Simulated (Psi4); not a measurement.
# SiH4Te (SMILES [SiH3][TeH]): wB97X/def2-TZVP (core potential)

What is the vertical ionisation energy of SiH4Te at wB97X/def2-TZVP (core potential)? 

The results are computed with Psi4 1.11.

1 further run of the same task is left out (set aside as unsound or not needed).

### Step 1. The structure to begin with

The species is SiH4Te (6 atoms), meant as a singlet with charge 0. SMILES: `[SiH3][TeH]`. The coordinates come from a PBE0-D4/def2-TZVP relaxation.

Bond lengths: Si1–Te2 2.494 Å, Si1–H3 1.484 Å, Si1–H4 1.484 Å, Si1–H5 1.484 Å, Te2–H6 1.658 Å. Angles: Si1–Te2–H6 91.7°, Te2–Si1–H3 111.4°, Te2–Si1–H4 104.9°, Te2–Si1–H5 111.4°, H3–Si1–H4 109.9°, H3–Si1–H5 109.3°, H4–Si1–H5 109.9°.

### Step 2. Energy and gradient at wB97X/def2-TZVP (core potential)

Contents of job.py:

```python
import psi4

psi4.set_memory('1600 MB')
psi4.set_num_threads(1)
psi4.set_output_file('h4site.out', False)

mol = psi4.geometry("""
0 1
Si    -0.296600    -0.269700    -0.519700
Te    -0.105900     0.800200     1.725000
H      0.381100    -1.589500    -0.550900
H     -1.754100    -0.446400    -0.735900
H      0.269400     0.597600    -1.582500
H      1.548100     0.843900     1.617900
symmetry c1
no_reorient
no_com
""")

psi4.set_options({
    'basis': 'def2-TZVP',
    'reference': 'rks',
    'puream': True,
    'e_convergence': 1e-09,
    'd_convergence': 1e-08,
    'scf_type': 'pk',
    'dft_radial_points': 99,
    'dft_spherical_points': 590,
})

result = psi4.gradient('WB97X', molecule=mol)
print('gradient / Eh bohr^-1')
print(result.np.round(6))
for k, v in sorted(psi4.core.scalar_variables().items()):
    print(f'{k:45s} {v:18.10f}')
```

Command:

```sh
$ python job.py
```

h4site.out:

```text
[...]
    !!!  WARNING: ECP capability is in beta. Please check occupations closely.  !!!
[...]
  Running in c1 symmetry.
[...]
  Nuclear repulsion =  109.024305306250710
[...]
  Multiplicity = 1
[...]
  Nalpha       = 21
  Nbeta        = 21
[...]
    Number of basis functions: 111
[...]
   @RKS iter   1:  -559.65848362243833   -2.06731e+00   7.36785e-03 ADIIS/DIIS
[...]
   @RKS iter  13:  -559.97689795521546   -5.11591e-12   3.05126e-09 DIIS
[...]
    Orbital Energies [Eh]
    ---------------------
    Doubly Occupied:
       1A    -66.134311     2A     -6.363520     3A     -5.395866
       4A     -4.506504     5A     -4.502580     6A     -4.495324
       7A     -3.752436     8A     -3.750312     9A     -3.750101
      10A     -1.711145    11A     -1.709777    12A     -1.703132
      13A     -1.699844    14A     -1.698994    15A     -0.771231
      16A     -0.652831    17A     -0.482580    18A     -0.467497
      19A     -0.443853    20A     -0.391224    21A     -0.319115
[...]
  @RKS Final Energy:  -559.97689795521546
   => Energetics <=
    Nuclear Repulsion Energy =            109.0243053062507101
    One-Electron Energy =               -1088.1278856629778602
    Two-Electron Energy =                 450.2022015883943027
    DFT Exchange-Correlation Energy =     -31.0755191868825946
    Empirical Dispersion Energy =           0.0000000000000000
    VV10 Nonlocal Energy =                  0.0000000000000000
    Total Energy =                       -559.9768979552155770
[...]
 Multipole Moments:
 ------------------------------------------------------------------------------------
     Multipole            Electronic (a.u.)      Nuclear  (a.u.)        Total (a.u.)
 ------------------------------------------------------------------------------------
 L = 1.  Multiply by 2.5417464519 to convert [e a0] to [Debye]
 Dipole X            :         11.8717824          -11.8098434            0.0619390
 Dipole Y            :        -28.1234010           28.0333312           -0.0900698
 Dipole Z            :        -62.3187256           62.1205890           -0.1981366
 Magnitude           :                                                    0.2262900
[...]
  -Total Gradient:
     Atom            X                  Y                   Z
    ------   -----------------  -----------------  -----------------
       1        0.000628803119     0.000403246826     0.000802030550
       2       -0.002088875194     0.000391944747     0.001093626793
       3        0.000724414081    -0.001527924302    -0.000083102826
       4       -0.001479629485    -0.000035017714     0.000078597861
       5        0.000606807644     0.000966439809    -0.001253881243
       6        0.001593759898    -0.000126839627    -0.000482754641
[...]
```

The script printed:

```text
gradient / Eh bohr^-1
[[ 6.290e-04  4.030e-04  8.020e-04]
 [-2.089e-03  3.920e-04  1.094e-03]
 [ 7.240e-04 -1.528e-03 -8.300e-05]
 [-1.480e-03 -3.500e-05  7.900e-05]
 [ 6.070e-04  9.660e-04 -1.254e-03]
 [ 1.594e-03 -1.270e-04 -4.830e-04]]
CURRENT ENERGY                                   -559.9768979552
CURRENT REFERENCE ENERGY                         -559.9768979552
DD SOLVATION ENERGY                                 0.0000000000
DFT FUNCTIONAL TOTAL ENERGY                      -559.9768979552
DFT TOTAL ENERGY                                 -559.9768979552
DFT VV10 ENERGY                                     0.0000000000
DFT XC ENERGY                                     -31.0755191869
GRID ELECTRONS ALPHA                               21.0000003113
GRID ELECTRONS BETA                                21.0000003113
GRID ELECTRONS TOTAL                               42.0000006226
NUCLEAR REPULSION ENERGY                          109.0243053063
ONE-ELECTRON ENERGY                             -1088.1278856630
PCM POLARIZATION ENERGY                             0.0000000000
PE ENERGY                                           0.0000000000
SCF ITERATION ENERGY                             -559.9768979552
SCF ITERATIONS                                     13.0000000000
SCF TOTAL ENERGY                                 -559.9768979552
TWO-ELECTRON ENERGY                               450.2022015884
XC GRID RADIAL POINTS                              99.0000000000
XC GRID SPHERICAL POINTS                          590.0000000000
XC GRID TOTAL POINTS                           332370.0000000000
```

Wall time 42 s (1 thread of Intel Xeon Platinum 8488C (Sapphire Rapids), shared host); peak memory 0.78 GiB.

### Step 3. The doublet cation: the energy at U-wB97X/def2-TZVP (core potential)

Contents of input.in:

```
memory 1.6 GB

molecule mol {
  1 2
  Si
  Te 1 R2
  H 1 R3 2 A3
  H 1 R4 3 A4 2 D4
  H 1 R5 3 A5 4 D5
  H 2 R6 1 A6 5 D6

  R2 = 2.493939
  R3 = 1.483955
  A3 = 111.44126
  R4 = 1.484005
  A4 = 109.8505
  D4 = -115.82882
  R5 = 1.483951
  A5 = 109.30259
  D5 = -120.61639
  R6 = 1.65804
  A6 = 91.68744
  D6 = -60.88213
  symmetry c1
  no_reorient
  no_com
}

set globals {
  reference uks
  puream true
  e_convergence 1e-09
  d_convergence 1e-08
  scf_type pk
  dft_radial_points 99
  dft_spherical_points 590
  maxiter 200
}

E, wfn = energy('wb97x/def2-TZVP', return_wfn=True)
```

Command:

```sh
$ psi4 input.in input.out -n 1
```

input.out:

```text
[...]
    !!!  WARNING: ECP capability is in beta. Please check occupations closely.  !!!
[...]
  Running in c1 symmetry.
[...]
  Nuclear repulsion =  109.024296419884138
[...]
  Multiplicity = 2
[...]
  Nalpha       = 21
  Nbeta        = 20
[...]
    Number of basis functions: 111
[...]
   @UKS iter   1:  -559.47667089492847   -1.91671e+00   5.91483e-03 ADIIS/DIIS
[...]
   @UKS iter  15:  -559.65712150587956   -4.03588e-11   6.87279e-09 DIIS
[...]
   @S^2 Observed:                7.530052192E-01
[...]
    Orbital Energies [Eh]
    ---------------------
    Alpha Occupied:
       1A    -66.327080     2A     -6.647286     3A     -5.589996
       4A     -4.790149     5A     -4.784730     6A     -4.780140
       7A     -3.948014     8A     -3.943374     9A     -3.943241
      10A     -1.992706    11A     -1.991568    12A     -1.987719
      13A     -1.984600    14A     -1.983211    15A     -1.040006
      16A     -0.851914    17A     -0.710143    18A     -0.661386
      19A     -0.640251    20A     -0.628605    21A     -0.598020
    Alpha Virtual:
      22A     -0.164928    23A     -0.135619    24A     -0.079305
      25A     -0.079123    26A     -0.046662    27A      0.018410
[...]
  @UKS Final Energy:  -559.65712150587956
   => Energetics <=
    Nuclear Repulsion Energy =            109.0242964198841378
    One-Electron Energy =               -1078.0051808447801704
    Two-Electron Energy =                 440.2854327547534012
    DFT Exchange-Correlation Energy =     -30.9616698357370197
    Empirical Dispersion Energy =           0.0000000000000000
    VV10 Nonlocal Energy =                  0.0000000000000000
    Total Energy =                       -559.6571215058795588
[...]
 Multipole Moments:
 ------------------------------------------------------------------------------------
     Multipole            Electronic (a.u.)      Nuclear  (a.u.)        Total (a.u.)
 ------------------------------------------------------------------------------------
 L = 1.  Multiply by 2.5417464519 to convert [e a0] to [Debye]
 Dipole X            :          1.6716313           -1.9078434           -0.2362121
 Dipole Y            :         -0.9062429            1.0351987            0.1289559
 Dipole Z            :         43.6648660          -44.1980092           -0.5331432
 Magnitude           :                                                    0.5972164
[...]
```

Wall time 37 s (1 thread of Intel Xeon Platinum 8488C (Sapphire Rapids), shared host); peak memory 0.78 GiB.

### Step 4. Results

At wB97X/def2-TZVP (core potential):

| quantity | value |
| --- | --- |
| singlet SiH4Te: total energy | -559.97690 Eh |
| singlet SiH4Te: dipole moment | 0.58 D |
| singlet SiH4Te: HOMO energy | -8.68 eV |
| singlet SiH4Te: LUMO energy | 1.24 eV |
| singlet SiH4Te: HOMO–LUMO gap | 9.93 eV |
| singlet SiH4Te: largest force on an atom | 0.123 eV/Å |
| doublet cation: total energy | -559.65712 Eh |
| doublet cation: HOMO energy (highest over α and β) | -16.27 eV |
| doublet cation: LUMO energy (lowest over α and β) | -8.99 eV |
| doublet cation: ⟨S²⟩ | 0.753 |
| vertical ionisation energy (to the doublet cation) | 8.702 eV |

**Reading.** The vertical ionisation energy comes to 8.70 eV (840 kJ/mol). The negative HOMO energy of the first species, 8.68 eV, lies 0.02 eV below that difference.
